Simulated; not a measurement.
# MoS: energy against volume, part 3 of 4

The task, for MoS: follow energy and moments against volume.

DFT r2SCAN+U, scalar-relativistic, plane waves, PAW. The steps go on from the part before.

## (4) V/V0 = 0.96, start: ferromagnetic

Input file input.yaml:

```yaml
crystal:
  lattice:
    - [3.3470353487, 0.0, 0.0]
    - [0.0, 3.3470353487, 0.0]
    - [0.0, 0.0, 3.3470353487]
  atoms:
    - { symbol: Mo, position: [0.0, 0.0, 0.0], spin: 2.0 }
    - { symbol: S, position: [0.5, 0.5, 0.5] }
basis:
  ecutwfc: 500
kpoints:
  mp_grid: { grid: [12, 12, 12] }
hamiltonian:
  xc: r2scan
  hubbard: { sites: [{ species: Mo, l: d, u_eff: 4.38 }] }
scf:
  occupations: { method: gaussian, width: 0.1 }
output:
  forces: true
  stress: true
  eigenvalues: true
  populations: true
magnetization:
  spin_polarized: true
```

Run with:

```
> dft run input.yaml --threads 1 --pin off --max-ram 2560MiB --backend cpu --events-out ev --progress --plain --runs-dir out
```

Output:

```text
Warning: RAYON_NUM_THREADS=1 ignored (pool sized by the plan → 1); use --threads N
Mo: projections on atomic orbitals take those of the free atom [Ar 3d10] 4s2 4p6 4d5 5s1, of charge +0.00 (hamiltonian.pseudopotentials.projection_atoms); the dataset's partial waves leave at most 6.0e-6 of an orbital's norm unspanned inside its sphere
S: projections on atomic orbitals take those of the free atom [Ne] 3s2 3p4, of charge +0.00 (hamiltonian.pseudopotentials.projection_atoms); the dataset's partial waves leave at most 1.6e-7 of an orbital's norm unspanned inside its sphere
Engine: dft, x86_64-unknown-linux-gnu
Pseudopotentials: kind: paw
Pseudopotential: Mo, paw, valence charge 14, recommended cutoff 500 eV (meta_gga), Mo.paw
Pseudopotential: S, paw, valence charge 6, recommended cutoff 500 eV (meta_gga), S.paw
Functional definition: r2SCAN
  parameter k0 = 0.174
  parameter k1 = 0.065
  parameter a1 = 4.9479
  exchange = r2scan_x(k0 = k0, k1 = k1, a1 = a1)
  correlation = r2scan_c
Crystal: 2 atoms, lattice volume = 37.496 Å³
Basis set: ecut = 500 eV, 949 PW (Γ), exchange–correlation on 100×100×100 points (64 copies of the dense FFT grid, shifted against one another)
Bands: 15, of which v1, the nominal top of the filled ones, is band 10 counted from 1 (9 counted from 0)
Symmetry: 48 space group operations
Space group: Pm-3m (ITA 221), of the structure as read, at distance tolerance 3.3e-5 Å
Magnetic group: BNS 221.92 (UNI 1594), of the structure as read, at distance tolerance 3.3e-5 Å
k-points: 84 of 1728
Non-local potential: Mo, projectors of the file, l = 0: 3, l = 1: 2, l = 2: 2, l = 3: 1
Non-local potential: S, projectors of the file, l = 0: 2, l = 1: 2, l = 2: 2
PAW form: soft (Blöchl's): semilocal exchange-correlation on the pseudo side does not see the compensation charge
PAW frozen core: Mo, regenerated for the run's functional (the file was generated under x = pbe(κ = 0.804, μ = 0.2195149727645171), c = pbe(β = 0.06672455060314922))
PAW frozen core: S, regenerated for the run's functional (the file was generated under x = pbe(κ = 0.804, μ = 0.2195149727645171), c = pbe(β = 0.06672455060314922))
PAW one-centre angular grid: Mo, 590 points (default); XC on 160 Gauss nodes
PAW one-centre angular grid: S, 302 points (default); XC on 160 Gauss nodes
Initial density: superposition of atomic densities (chi_scale 0.1, normalization cell)
Starting moments: Σ|m| = 2 μB on 1 of 2 sites
Initial wavefunctions: pseudopotential atomic-orbital guess
Functional: x = r2scan, c = r2scan; τ floored in thin density (d = 2e-4 eV/Å³)
SCF iter   1: F=—  HF=-5868.502651 eV  |F-HF|=—  |Δ(HF+E_count)|=         —  Δρ=4.44e-2 (↑3.75e-2 ↓4.44e-2)  dr2=2.94e0  dr2_τ=6.60e-2  dr2_m=2.61e-1  M=2.821 μB ∫|m|=2.886 μB  β_m=1.00  ethr=3.10e-3  ⟨swp⟩=5.1  Hψ=13830  notcnv=0
preconditioner: auto → none  [metal: Δε(μ)=0.015 eV  Ē_g=9.143 eV  σ=0.100 eV  W_gap=0.09  n_scr=6 (ndim 8)  ℏωp=21.0 eV  f_vac=0.000  D(μ)=2.43/eV (n_scr^D=26)  sad-step TF]
SCF iter   2: F=—  HF=-5869.013554 eV  |F-HF|=—  |Δ(HF+E_count)|=   5.11e-1  Δρ=3.77e-2 (↑1.63e-2 ↓3.77e-2)  dr2=9.25e-1  dr2_τ=2.63e-2  dr2_m=1.95e-1  M=3.633 μB ∫|m|=3.817 μB  β_m=1.00  ethr=3.10e-3  ⟨swp⟩=2.3  Hψ=5859  notcnv=0  defer=116  κ⁻¹=1.0e0(r=1)
SCF iter   3: F=—  HF=-5869.504656 eV  |F-HF|=—  |Δ(HF+E_count)|=   4.91e-1  Δρ=1.76e-2 (↑1.76e-2 ↓1.54e-2)  dr2=3.39e-2  dr2_τ=1.86e-2  dr2_m=8.16e-2  M=3.996 μB ∫|m|=4.380 μB  β_m=1.00  ethr=3.10e-3  ⟨swp⟩=2.6  Hψ=4473  notcnv=0  defer=115  κ⁻¹=2.1e-2(r=2)
SCF iter   4: F=—  HF=-5869.862736 eV  |F-HF|=—  |Δ(HF+E_count)|=   3.58e-1  Δρ=5.72e-3 (↑5.72e-3 ↓4.10e-3)  dr2=1.53e-2  dr2_τ=6.98e-4  dr2_m=3.28e-3  M=4.000 μB ∫|m|=4.510 μB  β_m=1.00  ethr=1.69e-4  ⟨swp⟩=2.1  Hψ=5633  notcnv=0  defer=110  κ⁻¹=2.9e-3(r=3)
SCF iter   5: F=—  HF=-5870.036300 eV  |F-HF|=—  |Δ(HF+E_count)|=   1.74e-1  Δρ=1.53e-3 (↑1.31e-3 ↓1.53e-3)  dr2=1.07e-3  dr2_τ=1.68e-4  dr2_m=3.96e-4  M=4.000 μB ∫|m|=4.560 μB  β_m=1.20  ethr=7.67e-5  ⟨swp⟩=2.5  Hψ=4667  notcnv=0  defer=110
Mixer restart at iter 5: flushing history
spin-set hold released at iteration 5 (site moments contracting): the magnetisation degrees of freedom join the quasi-Newton model from the next iteration; the mixer history was flushed
SCF iter   6: F=—  HF=-5870.127358 eV  |F-HF|=—  |Δ(HF+E_count)|=   9.11e-2  Δρ=1.30e-3 (↑1.30e-3 ↓8.38e-4)  dr2=5.14e-4  dr2_τ=6.11e-5  dr2_m=2.60e-4  M=4.000 μB ∫|m|=4.606 μB  β_m=1.20  ethr=5.33e-6  ⟨swp⟩=2.0  Hψ=4094  notcnv=0  defer=110  κ⁻¹=1.0e0(r=1)
SCF iter   7: F=—  HF=-5870.220700 eV  |F-HF|=—  |Δ(HF+E_count)|=   9.33e-2  Δρ=1.21e-3 (↑4.46e-4 ↓1.21e-3)  dr2=5.73e-4  dr2_τ=5.85e-5  dr2_m=1.97e-4  M=4.000 μB ∫|m|=4.684 μB  β_m=1.20  ethr=2.57e-6  ⟨swp⟩=2.4  Hψ=5228  notcnv=0  defer=109  κ⁻¹=3.1e-2(r=2)
SCF iter   8: F=—  HF=-5870.222778 eV  |F-HF|=—  |Δ(HF+E_count)|=   2.08e-3  Δρ=2.50e-4 (↑2.50e-4 ↓2.35e-4)  dr2=7.48e-5  dr2_τ=8.80e-6  dr2_m=9.64e-7  M=4.000 μB ∫|m|=4.686 μB  β_m=1.20  ethr=2.57e-6  ⟨swp⟩=2.5  Hψ=4165  notcnv=0  defer=109  κ⁻¹=1.1e-2(r=3)
SCF iter   9: F=—  HF=-5870.222830 eV  |F-HF|=—  |Δ(HF+E_count)|=   5.21e-5  Δρ=1.46e-4 (↑1.46e-4 ↓1.25e-4)  dr2=2.05e-5  dr2_τ=3.84e-7  dr2_m=9.38e-8  M=4.000 μB ∫|m|=4.687 μB  β_m=1.20  ethr=3.74e-7  ⟨swp⟩=1.9  Hψ=2973  notcnv=0  defer=109  κ⁻¹=3.7e-4(r=4)
SCF iter  10: F=—  HF=-5870.222877 eV  |F-HF|=—  |Δ(HF+E_count)|=   4.62e-5  Δρ=5.03e-5 (↑5.03e-5 ↓4.71e-5)  dr2=1.12e-6  dr2_τ=1.04e-7  dr2_m=2.61e-7  M=4.000 μB ∫|m|=4.688 μB  β_m=1.20  ethr=1.02e-7  ⟨swp⟩=2.8  Hψ=3952  notcnv=0  defer=109  κ⁻¹=4.0e-5(r=5)
SCF iter  11: F=—  HF=-5870.222881 eV  |F-HF|=—  |Δ(HF+E_count)|=   4.75e-6  Δρ=2.15e-5 (↑1.77e-5 ↓2.15e-5)  dr2=3.95e-7  dr2_τ=1.07e-8  dr2_m=1.29e-8  M=4.000 μB ∫|m|=4.689 μB  β_m=1.20  ethr=5.62e-9  ⟨swp⟩=2.0  Hψ=3684  notcnv=0  defer=109  κ⁻¹=1.2e-5(r=6)
SCF iter  12: F=-5870.222882 eV  HF=-5870.222882 eV  |F-HF|=2.42e-9  |Δ(HF+E_count)|=   3.73e-7  Δρ=6.36e-6 (↑6.09e-6 ↓6.36e-6)  dr2=2.75e-8  dr2_τ=1.27e-9  dr2_m=2.40e-9  M=4.000 μB ∫|m|=4.689 μB  ethr=5.00e-10  ⟨swp⟩=5.5  Hψ=10707  notcnv=0
SCF 1 converged in 12 iterations: F = -5870.222882 eV  dr2 = 2.75e-8
this state was not tested for a lower state beside it, because the mixer in use, unlike msr1, does not test its closes by its own steps (another_mixer; see scf.mixing.algorithm and scf.lower_state_search)
SCF converged after 12 iterations
Magnetization: 4.0000 μB (12.0000 up, 8.0000 down)
Absolute magnetization: 4.6883 μB (∫|ρ↑−ρ↓|, with the PAW one-centre terms)
Spin contamination: 0.2766 ħ² per cell (⟨S²⟩ above its minimum at these occupations)
Per-site moments (μB) at R_I (Å): [(3.569275069966704, 1.1956797762272164), (-0.325084835919372, 1.1956797762272164)]
Free energy (F): -5870.222882 eV
Harris-Foulkes:  -5870.222882 eV  (|F-HF|=2.42e-9)
Internal energy: -5870.220682 eV  (E = F + TS)
E sigma→0 (E₀):  -5870.221782 eV
Entropy (-TS):   -0.002200 eV (-1.100 meV/atom)
Fermi energy:    12.615800 eV
--- Per-component energies (eV) ---
  E_band       = -152.116317
  E_kinetic    = 549.215750
  E_local      = -1197.386328  (includes V_loc(G=0)·N_el)
  E_nonlocal   = 178.170191
  E_hartree    = 403.962427
  E_xc         = -269.630617
  E_vxc        = -350.190164  (∫ρ·V_xc dr)
  E_hubbard    = 1.471847  (on-site DFT+U / exact-exchange correction)
  E_vhub       = -7.795266  (the Hubbard potential's part of the band-sum identity)
  E_paw        = -3829.913904  (= ΣΔE_a)
  E_vpaw       = -153.951026  (= ΣTr[D̂ρ^β])
  E_aug_tail   = 0.000008  (compensation charges beyond the density's cutoff)
  E_vtau       = 21.891014  (kinetic-family band-sum trace: ∫τ·v_τ [+ j·A + Jᵃ·Aᵃ] dr)
  E_ewald      = -1705.779085
  E_core_change = -0.330970  (= ΣΔE_core)
  E_smearing   = -0.002200  (= −TS)
  E_closure    = -0.000000  (closes the sum)
  Σ components = -5870.222882   (vs F -5870.222882, Δ=0.00e0)
--- Forces (eV/Å), atoms counted from 1 ---
  atom   1  Mo    -0.00000000     0.00000000    -0.00000000
  atom   2  S      0.00000000    -0.00000000     0.00000000
  max |Σ_I F_I| component: 1.31e-30 eV/Å
--- Stress (GPa, compression-positive) ---
        3.602663       0.000000       0.000000
        0.000000       3.602663       0.000000
       -0.000000       0.000000       3.602663
  P = ⅓ Tr σ = 3.6027 GPa (36.027 kbar)
--- Band table (eV; the first three rows and the last of 168) ---
  k-point 0 ↑: bands = ["-51.1591", "-24.7101", "-24.7101", "-24.7101", "-2.3348", "6.7664", "6.7664", "10.4271", "10.4271", "10.4271", "10.6251", "10.6251", "10.6251", "13.6537", "21.4127"]
  k-point 1 ↑: bands = ["-51.1585", "-24.7210", "-24.7093", "-24.7093", "-2.2702", "6.7576", "6.7985", "9.8260", "9.8260", "10.2586", "10.4414", "11.2704", "11.2704", "14.1267", "21.1996"]
  k-point 2 ↑: bands = ["-51.1574", "-24.7502", "-24.7070", "-24.7070", "-2.0853", "6.5949", "6.8880", "9.2104", "9.2104", "9.7870", "10.4808", "12.0182", "12.0182", "15.0264", "20.6615"]
  k-point 83 ↓: bands = ["-48.0801", "-21.3133", "-21.3133", "-21.3133", "-0.2638", "7.3847", "7.3847", "7.3847", "16.8331", "16.8331", "16.8331", "19.0093", "19.0093", "19.0093", "19.3590"]
Occupation matrices written to <dir>
--- Löwdin populations: 2 sites ---
  site symbol       q [e]    m [muB]
     0     Mo     13.3796     4.3693
     1      S      6.5117    -0.4319
  spilling = 0.005433 (of n_electrons = 20.000000)
```

Run time: 46 s. Hardware: 1 thread of Intel Xeon at 2.50GHz (Skylake/Cascade Lake), shared host; peak memory 0.51 GiB.

Read-out: -2935.1109 eV/atom at zero smearing, pressure 3.60 GPa and no gap on the mesh. Site moments in spheres: Mo +3.57, S -0.33 μB; cell moment 4.00 μB. The log warns that the count of filled bands differs between k-points; that the state wasn't tested for a lower one.

## (5) V/V0 = 1.04, start: ferromagnetic

input.yaml: that of step 4 with these lines changed.

```diff
@@ -2,5 +2,5 @@
   lattice:
-    - [3.3470353487, 0.0, 0.0]
-    - [0.0, 3.3470353487, 0.0]
-    - [0.0, 0.0, 3.3470353487]
+    - [3.437539267, 0.0, 0.0]
+    - [0.0, 3.437539267, 0.0]
+    - [0.0, 0.0, 3.437539267]
   atoms:
```

Run with:

```
> dft run input.yaml --threads 1 --pin off --max-ram 2560MiB --backend cpu --events-out ev --progress --plain --runs-dir out
```

Output:

```text
Warning: RAYON_NUM_THREADS=1 ignored (pool sized by the plan → 1); use --threads N
Mo: projections on atomic orbitals take those of the free atom [Ar 3d10] 4s2 4p6 4d5 5s1, of charge +0.00 (hamiltonian.pseudopotentials.projection_atoms); the dataset's partial waves leave at most 6.0e-6 of an orbital's norm unspanned inside its sphere
S: projections on atomic orbitals take those of the free atom [Ne] 3s2 3p4, of charge +0.00 (hamiltonian.pseudopotentials.projection_atoms); the dataset's partial waves leave at most 1.6e-7 of an orbital's norm unspanned inside its sphere
Engine: dft, x86_64-unknown-linux-gnu
Pseudopotentials: kind: paw
Pseudopotential: Mo, paw, valence charge 14, recommended cutoff 500 eV (meta_gga), Mo.paw
Pseudopotential: S, paw, valence charge 6, recommended cutoff 500 eV (meta_gga), S.paw
Functional definition: r2SCAN
  parameter k0 = 0.174
  parameter k1 = 0.065
  parameter a1 = 4.9479
  exchange = r2scan_x(k0 = k0, k1 = k1, a1 = a1)
  correlation = r2scan_c
Crystal: 2 atoms, lattice volume = 40.620 Å³
Basis set: ecut = 500 eV, 1021 PW (Γ), exchange–correlation on 108×108×108 points (64 copies of the dense FFT grid, shifted against one another)
Bands: 15, of which v1, the nominal top of the filled ones, is band 10 counted from 1 (9 counted from 0)
Symmetry: 48 space group operations
Space group: Pm-3m (ITA 221), of the structure as read, at distance tolerance 3.4e-5 Å
Magnetic group: BNS 221.92 (UNI 1594), of the structure as read, at distance tolerance 3.4e-5 Å
k-points: 84 of 1728
Non-local potential: Mo, projectors of the file, l = 0: 3, l = 1: 2, l = 2: 2, l = 3: 1
Non-local potential: S, projectors of the file, l = 0: 2, l = 1: 2, l = 2: 2
PAW form: soft (Blöchl's): semilocal exchange-correlation on the pseudo side does not see the compensation charge
PAW frozen core: Mo, regenerated for the run's functional (the file was generated under x = pbe(κ = 0.804, μ = 0.2195149727645171), c = pbe(β = 0.06672455060314922))
PAW frozen core: S, regenerated for the run's functional (the file was generated under x = pbe(κ = 0.804, μ = 0.2195149727645171), c = pbe(β = 0.06672455060314922))
PAW one-centre angular grid: Mo, 590 points (default); XC on 160 Gauss nodes
PAW one-centre angular grid: S, 302 points (default); XC on 160 Gauss nodes
Initial density: superposition of atomic densities (chi_scale 0.1, normalization cell)
Starting moments: Σ|m| = 2 μB on 1 of 2 sites
Initial wavefunctions: pseudopotential atomic-orbital guess
Functional: x = r2scan, c = r2scan; τ floored in thin density (d = 2e-4 eV/Å³)
SCF iter   1: F=—  HF=-5868.251560 eV  |F-HF|=—  |Δ(HF+E_count)|=         —  Δρ=5.11e-2 (↑3.26e-2 ↓5.11e-2)  dr2=3.19e0  dr2_τ=9.12e-2  dr2_m=3.70e-1  M=3.350 μB ∫|m|=3.373 μB  β_m=1.00  ethr=3.10e-3  ⟨swp⟩=5.1  Hψ=13562  notcnv=0
preconditioner: auto → none  [metal: Δε(μ)=0.005 eV  Ē_g=8.730 eV  σ=0.100 eV  W_gap=0.03  n_scr=6 (ndim 8)  ℏωp=20.2 eV  f_vac=0.000  D(μ)=2.48/eV (n_scr^D=26)  sad-step TF]
SCF iter   2: F=—  HF=-5869.250250 eV  |F-HF|=—  |Δ(HF+E_count)|=   9.99e-1  Δρ=3.31e-2 (↑1.43e-2 ↓3.31e-2)  dr2=8.89e-1  dr2_τ=2.27e-2  dr2_m=1.56e-1  M=3.999 μB ∫|m|=4.227 μB  β_m=1.00  ethr=3.10e-3  ⟨swp⟩=2.6  Hψ=6142  notcnv=0  defer=106  κ⁻¹=1.0e0(r=1)
SCF iter   3: F=—  HF=-5869.677689 eV  |F-HF|=—  |Δ(HF+E_count)|=   4.27e-1  Δρ=9.97e-3 (↑9.55e-3 ↓9.97e-3)  dr2=3.81e-2  dr2_τ=8.84e-3  dr2_m=2.45e-2  M=4.000 μB ∫|m|=4.540 μB  β_m=1.00  ethr=3.10e-3  ⟨swp⟩=2.7  Hψ=4514  notcnv=0  defer=105  κ⁻¹=2.9e-2(r=2)
SCF iter   4: F=—  HF=-5869.940267 eV  |F-HF|=—  |Δ(HF+E_count)|=   2.63e-1  Δρ=5.84e-3 (↑5.84e-3 ↓3.66e-3)  dr2=1.58e-2  dr2_τ=9.63e-4  dr2_m=3.42e-3  M=4.000 μB ∫|m|=4.671 μB  β_m=1.00  ethr=1.90e-4  ⟨swp⟩=2.8  Hψ=5002  notcnv=0  defer=105  κ⁻¹=3.2e-3(r=3)
SCF iter   5: F=—  HF=-5870.076295 eV  |F-HF|=—  |Δ(HF+E_count)|=   1.36e-1  Δρ=1.39e-3 (↑1.10e-3 ↓1.39e-3)  dr2=6.27e-4  dr2_τ=1.24e-4  dr2_m=3.94e-4  M=4.000 μB ∫|m|=4.721 μB  β_m=1.20  ethr=7.88e-5  ⟨swp⟩=2.1  Hψ=4509  notcnv=0  defer=103
Mixer restart at iter 5: flushing history
spin-set hold released at iteration 5 (site moments contracting): the magnetisation degrees of freedom join the quasi-Newton model from the next iteration; the mixer history was flushed
SCF iter   6: F=—  HF=-5870.148637 eV  |F-HF|=—  |Δ(HF+E_count)|=   7.23e-2  Δρ=1.23e-3 (↑1.23e-3 ↓7.18e-4)  dr2=7.31e-4  dr2_τ=5.21e-5  dr2_m=2.18e-4  M=4.000 μB ∫|m|=4.767 μB  β_m=1.20  ethr=3.14e-6  ⟨swp⟩=2.0  Hψ=4118  notcnv=0  defer=103  κ⁻¹=1.0e0(r=1)
SCF iter   7: F=—  HF=-5870.223833 eV  |F-HF|=—  |Δ(HF+E_count)|=   7.52e-2  Δρ=9.87e-4 (↑5.99e-4 ↓9.87e-4)  dr2=2.83e-4  dr2_τ=6.03e-5  dr2_m=1.98e-4  M=4.000 μB ∫|m|=4.844 μB  β_m=1.20  ethr=3.14e-6  ⟨swp⟩=2.4  Hψ=4922  notcnv=0  defer=105  κ⁻¹=3.1e-2(r=2)
SCF iter   8: F=—  HF=-5870.225234 eV  |F-HF|=—  |Δ(HF+E_count)|=   1.40e-3  Δρ=2.49e-4 (↑2.49e-4 ↓2.19e-4)  dr2=6.33e-5  dr2_τ=6.30e-6  dr2_m=9.00e-7  M=4.000 μB ∫|m|=4.844 μB  β_m=1.20  ethr=1.41e-6  ⟨swp⟩=2.6  Hψ=4334  notcnv=0  defer=104  κ⁻¹=1.0e-2(r=3)
SCF iter   9: F=—  HF=-5870.225279 eV  |F-HF|=—  |Δ(HF+E_count)|=   4.51e-5  Δρ=1.41e-4 (↑1.41e-4 ↓1.18e-4)  dr2=1.73e-5  dr2_τ=4.05e-7  dr2_m=1.10e-7  M=4.000 μB ∫|m|=4.845 μB  β_m=1.20  ethr=3.16e-7  ⟨swp⟩=2.1  Hψ=3181  notcnv=0  defer=104  κ⁻¹=3.6e-4(r=4)
SCF iter  10: F=—  HF=-5870.225321 eV  |F-HF|=—  |Δ(HF+E_count)|=   4.21e-5  Δρ=4.95e-5 (↑4.95e-5 ↓4.17e-5)  dr2=7.60e-7  dr2_τ=1.04e-7  dr2_m=4.39e-7  M=4.000 μB ∫|m|=4.845 μB  β_m=1.20  ethr=8.65e-8  ⟨swp⟩=2.1  Hψ=3711  notcnv=0  defer=104  κ⁻¹=4.3e-5(r=5)
SCF iter  11: F=—  HF=-5870.225325 eV  |F-HF|=—  |Δ(HF+E_count)|=   3.87e-6  Δρ=1.42e-5 (↑1.40e-5 ↓1.42e-5)  dr2=1.75e-7  dr2_τ=8.19e-9  dr2_m=1.22e-8  M=4.000 μB ∫|m|=4.846 μB  β_m=1.20  ethr=3.80e-9  ⟨swp⟩=2.5  Hψ=4015  notcnv=0  defer=104  κ⁻¹=1.1e-5(r=6)
SCF iter  12: F=-5870.225325 eV  HF=-5870.225325 eV  |F-HF|=5.28e-10  |Δ(HF+E_count)|=   1.60e-7  Δρ=7.00e-6 (↑6.65e-6 ↓7.00e-6)  dr2=3.84e-8  dr2_τ=1.20e-9  dr2_m=6.12e-10  M=4.000 μB ∫|m|=4.846 μB  ethr=5.00e-10  ⟨swp⟩=6.5  Hψ=8891  notcnv=0
SCF 1 converged in 12 iterations: F = -5870.225325 eV  dr2 = 3.84e-8
this state was not tested for a lower state beside it, because the mixer in use, unlike msr1, does not test its closes by its own steps (another_mixer; see scf.mixing.algorithm and scf.lower_state_search)
SCF converged after 12 iterations
Magnetization: 4.0000 μB (12.0000 up, 8.0000 down)
Absolute magnetization: 4.8458 μB (∫|ρ↑−ρ↓|, with the PAW one-centre terms)
Spin contamination: 0.3317 ħ² per cell (⟨S²⟩ above its minimum at these occupations)
Per-site moments (μB) at R_I (Å): [(3.6864040283926256, 1.228010986838022), (-0.40605532503454367, 1.228010986838022)]
Free energy (F): -5870.225325 eV
Harris-Foulkes:  -5870.225325 eV  (|F-HF|=5.28e-10)
Internal energy: -5870.222779 eV  (E = F + TS)
E sigma→0 (E₀):  -5870.224052 eV
Entropy (-TS):   -0.002546 eV (-1.273 meV/atom)
Fermi energy:    11.125802 eV
--- Per-component energies (eV) ---
  E_band       = -175.951623
  E_kinetic    = 546.520376
  E_local      = -1261.418140  (includes V_loc(G=0)·N_el)
  E_nonlocal   = 178.103147
  E_hartree    = 424.696400
  E_xc         = -268.424284
  E_vxc        = -348.636839  (∫ρ·V_xc dr)
  E_hubbard    = 1.328926  (on-site DFT+U / exact-exchange correction)
  E_vhub       = -8.033908  (the Hubbard potential's part of the band-sum identity)
  E_paw        = -3829.829095  (= ΣΔE_a)
  E_vpaw       = -153.863988  (= ΣTr[D̂ρ^β])
  E_aug_tail   = 0.000004  (compensation charges beyond the density's cutoff)
  E_vtau       = 21.979963  (kinetic-family band-sum trace: ∫τ·v_τ [+ j·A + Jᵃ·Aᵃ] dr)
  E_ewald      = -1660.869143
  E_core_change = -0.330970  (= ΣΔE_core)
  E_smearing   = -0.002546  (= −TS)
  E_closure    = 0.000000  (closes the sum)
  Σ components = -5870.225325   (vs F -5870.225325, Δ=0.00e0)
--- Forces (eV/Å), atoms counted from 1 ---
  atom   1  Mo     0.00000000     0.00000000     0.00000000
  atom   2  S      0.00000000     0.00000000     0.00000000
  max |Σ_I F_I| component: 1.84e-30 eV/Å
--- Stress (GPa, compression-positive) ---
       -2.844304       0.000000       0.000000
        0.000000      -2.844304       0.000000
        0.000000       0.000000      -2.844304
  P = ⅓ Tr σ = -2.8443 GPa (-28.443 kbar)
--- Band table (eV; the first three rows and the last of 168) ---
  k-point 0 ↑: bands = ["-52.4582", "-26.0187", "-26.0187", "-26.0187", "-3.1273", "5.7792", "5.7792", "9.0280", "9.0280", "9.0280", "9.4336", "9.4336", "9.4336", "11.8095", "19.9464"]
  k-point 1 ↑: bands = ["-52.4578", "-26.0266", "-26.0181", "-26.0181", "-3.0716", "5.7736", "5.8067", "8.5675", "8.5675", "9.0394", "9.0398", "9.9344", "9.9344", "12.2991", "19.7720"]
  k-point 2 ↑: bands = ["-52.4571", "-26.0479", "-26.0165", "-26.0165", "-2.9126", "5.6323", "5.8832", "8.0183", "8.0183", "8.5421", "9.0725", "10.6037", "10.6037", "13.1883", "19.3240"]
  k-point 83 ↓: bands = ["-49.3579", "-22.5570", "-22.5570", "-22.5570", "-1.5665", "6.4966", "6.4966", "6.4966", "15.5175", "15.5175", "15.5175", "17.4681", "17.4681", "17.4681", "17.9114"]
Occupation matrices written to <dir>
--- Löwdin populations: 2 sites ---
  site symbol       q [e]    m [muB]
     0     Mo     13.3608     4.4562
     1      S      6.5362    -0.5144
  spilling = 0.005146 (of n_electrons = 20.000000)
```

Run time: 49 s. Hardware: 1 thread of Intel Xeon at 2.50GHz (Skylake/Cascade Lake), shared host; peak memory 0.53 GiB.

This run gives -2935.1120 eV/atom at zero smearing, pressure -2.84 GPa and no gap on the mesh. Site moments in spheres: Mo +3.69, S -0.41 μB; cell moment 4.00 μB. The log warns that the count of filled bands differs between k-points; that the state wasn't tested for a lower one.

(Continued in part 4 of 4.)
